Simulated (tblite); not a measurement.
**CH7NOSi+ (SMILES CO[SiH2][NH2+]) at GFN2-xTB**

What is the energy difference between two shapes of CH7NOSi+ at GFN2-xTB? The job is set up through a Python script.

The calculation is run with tblite 0.8.0.

10 further runs of the same task are left out: 2 that didn't finish, 8 set aside as unsound or not needed.

### Step 1. Starting point

CH7NOSi+ has 11 atoms, charge +1, and is taken as a doublet. SMILES: `CO[SiH2][NH2+]`. The shape is that of a GFN2-xTB optimisation. This is one conformer, not always the lowest.

Bond lengths: C1–O2 1.389 Å, O2–Si3 1.587 Å, Si3–N4 1.715 Å, C1–H5 1.090 Å, C1–H6 1.095 Å, C1–H7 1.096 Å, Si3–H8 1.479 Å, Si3–H9 1.473 Å, N4–H10 1.012 Å, N4–H11 1.009 Å. Some angles: C1–O2–Si3 150.2°, O2–Si3–N4 108.2°, O2–C1–H5 111.9°, O2–C1–H6 108.6°, O2–C1–H7 109.0°, O2–Si3–H8 105.7°, O2–Si3–H9 116.3°, N4–Si3–H8 108.2°, N4–Si3–H9 107.4°, Si3–N4–H10 124.4°.

### Step 2. Energy and one-electron properties at GFN2-xTB

File start.xyz:

```xyz
11

C      0.136680     1.957210     0.256990
O      0.171890     0.568780     0.256140
Si    -0.563690    -0.826900     0.086210
N      0.553510    -1.941560    -0.583980
H     -0.882140     2.338720     0.183760
H      0.606100     2.317900     1.178690
H      0.736910     2.330440    -0.580430
H     -0.897440    -1.272970     1.456450
H     -1.760770    -0.833950    -0.771990
H      1.477830    -1.695870    -0.913320
H      0.421120    -2.941800    -0.568490
```

File calc.py:

```python
import json
import numpy as np
from tblite.interface import Calculator
from tblite.interface import symbols_to_numbers

symbols = list(map(str, np.loadtxt("start.xyz", skiprows=2, usecols=0, dtype=str, ndmin=1)))
numbers = np.array(symbols_to_numbers(symbols))
positions = np.loadtxt("start.xyz", skiprows=2, usecols=(1, 2, 3), ndmin=2) / 0.52917721

calc = Calculator("GFN2-xTB", numbers, positions, charge=1, uhf=1)
calc.add("bond-orders")
calc.add("molecular-multipoles")
wfn = calc.singlepoint()

thr = 0.2
print(f"total energy: {wfn.get('energy') * 2625.4996:.8f} kJ/mol")
eps = np.atleast_2d(wfn.get("orbital-energies")) * 27.211386
occ = np.atleast_2d(wfn.get("orbital-occupations"))
filled = occ.sum(axis=0) if eps.shape[0] == 1 else occ[0]
homo = np.nonzero(filled > 0.5)[0].max()
print("  MO   occupation   energy/eV")
for i in range(max(0, homo - 4), min(eps.shape[1], homo + 5)):
    print(f"{i + 1:4d} {filled[i]:10.4f} {eps[0, i]:12.4f}")
mu = wfn.get("dipole") * 2.541746
print(f"dipole: {np.linalg.norm(mu):.4f} D, components " + " ".join(f"{c:.4f}" for c in mu))
q = wfn.get("charges")
print("atom     charge    atomic energy/Eh")
for i, (s, e) in enumerate(zip(symbols, wfn.get("energies"))):
    print(f"{s:<2}{i + 1:<3} {q[i]:9.4f} {e:14.6f}")
bo = wfn.get("bond-orders")
bo = bo[..., 0] if bo.ndim == 3 else bo
print("Bond orders above {}:".format(thr))
for i in range(len(symbols)):
    for k in range(i):
        if bo[i, k] > thr:
            print(f"  {symbols[k]}{k + 1}-{symbols[i]}{i + 1}  {bo[i, k]:.3f}")
print("traceless quadrupole (xx xy yy xz yz zz, e bohr^2):", np.round(wfn.get("quadrupole"), 4))
out = {k: np.asarray(wfn.get(k)).tolist() for k in ("energy", "gradient", "charges", "dipole", "orbital-energies", "orbital-occupations", "bond-orders", "energies", "quadrupole")}
out.update(symbols=symbols, positions=(positions * 0.529177210903).tolist())
json.dump(out, open("results.json", "w"))
```

Run with:

```console
python calc.py
```

Output:

```text
------------------------------------------------------------
  cycle        total energy    energy error   density error
------------------------------------------------------------
      1     -13.67938736306  -1.3827273E+01   2.8709121E-01
      2     -13.85573883500  -1.7635147E-01   1.4862991E-01
      3     -13.91218874462  -5.6449910E-02   1.2296689E-01
      4     -13.97200441573  -5.9815671E-02   5.1192949E-02
      5     -13.99380891750  -2.1804502E-02   2.2267335E-02
      6     -13.99092277703   2.8861405E-03   2.1363166E-02
      7     -13.98982993421   1.0928428E-03   2.2370639E-02
      8     -13.99482251864  -4.9925844E-03   6.6048452E-03
      9     -13.99482803045  -5.5118104E-06   5.2175181E-03
     10     -13.99491343408  -8.5403636E-05   3.3915014E-03
     11     -13.99495419724  -4.0763162E-05   1.1779862E-03
     12     -13.99496176086  -7.5636127E-06   6.1302152E-04
     13     -13.99496419986  -2.4390076E-06   2.2951241E-04
     14     -13.99496457585  -3.7598965E-07   8.3737028E-05
     15     -13.99496463652  -6.0666547E-08   2.0553395E-05
     16     -13.99496464034  -3.8185188E-09   6.8142261E-06
------------------------------------------------------------

 total:                                   0.004 sec
total energy: -36743.77406522 kJ/mol
  MO   occupation   energy/eV
   9     2.0000     -18.0289
  10     2.0000     -17.5021
  11     2.0000     -16.7703
  12     1.9999     -16.6876
  13     1.0001     -16.1901
  14     0.0000     -10.2096
  15     0.0000      -9.6776
  16     0.0000      -8.2213
  17     0.0000      -5.9369
dipole: 2.6065 D, components -1.0416 -2.3888 -0.0526
atom     charge    atomic energy/Eh
C 1      0.0129      -2.190242
O 2     -0.2449      -4.057098
Si3      0.5321      -1.765167
N 4     -0.2996      -2.961681
H 5      0.0893      -0.463895
H 6      0.1264      -0.444148
H 7      0.1236      -0.445026
H 8      0.1084      -0.409759
H 9      0.0904      -0.422190
H 10     0.2371      -0.414101
H 11     0.2241      -0.421658
Bond orders above 0.2:
  C1-Si3  0.976
  C1-N4  0.925
  O2-H5  0.748
traceless quadrupole (xx xy yy xz yz zz, e bohr^2): [-3.6734  0.1186 10.7026 -4.0915  4.2434 -7.0292]
```

It took 0.12 s on 1 thread of Intel Xeon Platinum 8375C at 2.90GHz (Ice Lake), shared host.

Atomic charges (e):

```csv
atom,Mulliken
C1,+0.013
O2,-0.245
Si3,+0.532
N4,-0.300
H5,+0.089
H6,+0.126
H7,+0.124
H8,+0.108
H9,+0.090
H10,+0.237
H11,+0.224
```

### Step 3. The distorted shape: the polarisability at GFN2-xTB

File run.py:

```python
"""GFN2-xTB finite-field polarizability"""
import json
import numpy as np
from tblite.interface import Calculator
from tblite.library import ffi
from tblite.interface import symbols_to_numbers

geometry = """
C      0.037142     1.919726     0.059238
O      0.257568     0.560685     0.260543
Si    -0.450465    -0.725894     0.144257
N      0.483754    -1.744550    -0.469254
H     -0.868145     2.387545     0.238531
H      0.632288     2.309488     1.166430
H      0.745184     2.426194    -0.596944
H     -1.041526    -1.258945     1.536835
H     -1.676010    -1.026950    -0.862430
H      1.560475    -1.759406    -0.883003
H      0.453310    -3.026932    -0.533538
"""
lines = [l.split() for l in geometry.strip().splitlines()]
symbols = [l[0] for l in lines]
numbers = np.array(symbols_to_numbers(symbols))
positions = np.array([l[1:4] for l in lines], float) / 0.52917721

def dipole(field):
    calculator = Calculator("GFN2-xTB", numbers, positions, charge=1, uhf=1)
    calculator.set("verbosity", 0)
    calculator.set("mixer-damping", 0.6)
    calculator.set("accuracy", 0.01)
    calculator.add("electric-field", ffi.new("double[3]", list(field)))
    return calculator.singlepoint()

F = 0.0005  # field step, atomic units
sp = dipole([0.0, 0.0, 0.0])
alpha = np.array([(dipole(F * v).get('dipole') - dipole(-F * v).get('dipole')) / (2 * F) for v in np.eye(3)])
print(f"E = {sp.get('energy'):.8f} Eh")
print("polarizability tensor (bohr^3)")
for row in alpha:
    print("".join(f"{v:12.4f}" for v in row))
w = np.linalg.eigvalsh((alpha + alpha.T) / 2)
print("principal values", np.round(w, 3), " isotropic %.3f" % w.mean())
out = {k: np.asarray(sp.get(k)).tolist() for k in ("energy", "gradient", "charges", "dipole", "orbital-energies", "orbital-occupations")}
out.update(symbols=symbols, positions=(positions * 0.529177210903).tolist(), alpha=alpha.tolist())
json.dump(out, open("results.json", "w"))
```

Run with:

```console
python run.py
```

Output:

```text
E = -13.85629895 Eh
polarizability tensor (bohr^3)
     54.8218     16.1888      0.0664
     16.1796    122.4704     13.7131
      0.0663     13.7165     52.1287
principal values [ 47.459  53.468 128.494]  isotropic 76.474
```

It took 0.14 s on 1 thread of Intel Xeon Platinum 8375C at 2.90GHz (Ice Lake), shared host.

### Step 4. What came out

At GFN2-xTB:

```
                                              quantity         value
                             first shape: total energy  -13.99496 Eh
    first shape: HOMO energy (as the program lists it)     -16.19 eV
    first shape: LUMO energy (as the program lists it)     -10.21 eV
                 first shape: largest force on an atom    0.023 eV/Å
                         distorted shape: total energy  -13.85630 Eh
distorted shape: HOMO energy (as the program lists it)     -15.73 eV
distorted shape: LUMO energy (as the program lists it)     -10.26 eV
             distorted shape: largest force on an atom   19.010 eV/Å
           distorted shape: mean static polarisability    76.5 bohr³
                energy change with the atoms displaced      3.773 eV
```

With the atoms displaced the energy rises by 3.77 eV (87 kcal/mol). Mulliken charges (distorted shape) run from -0.27 on N4 to +0.51 on Si3.
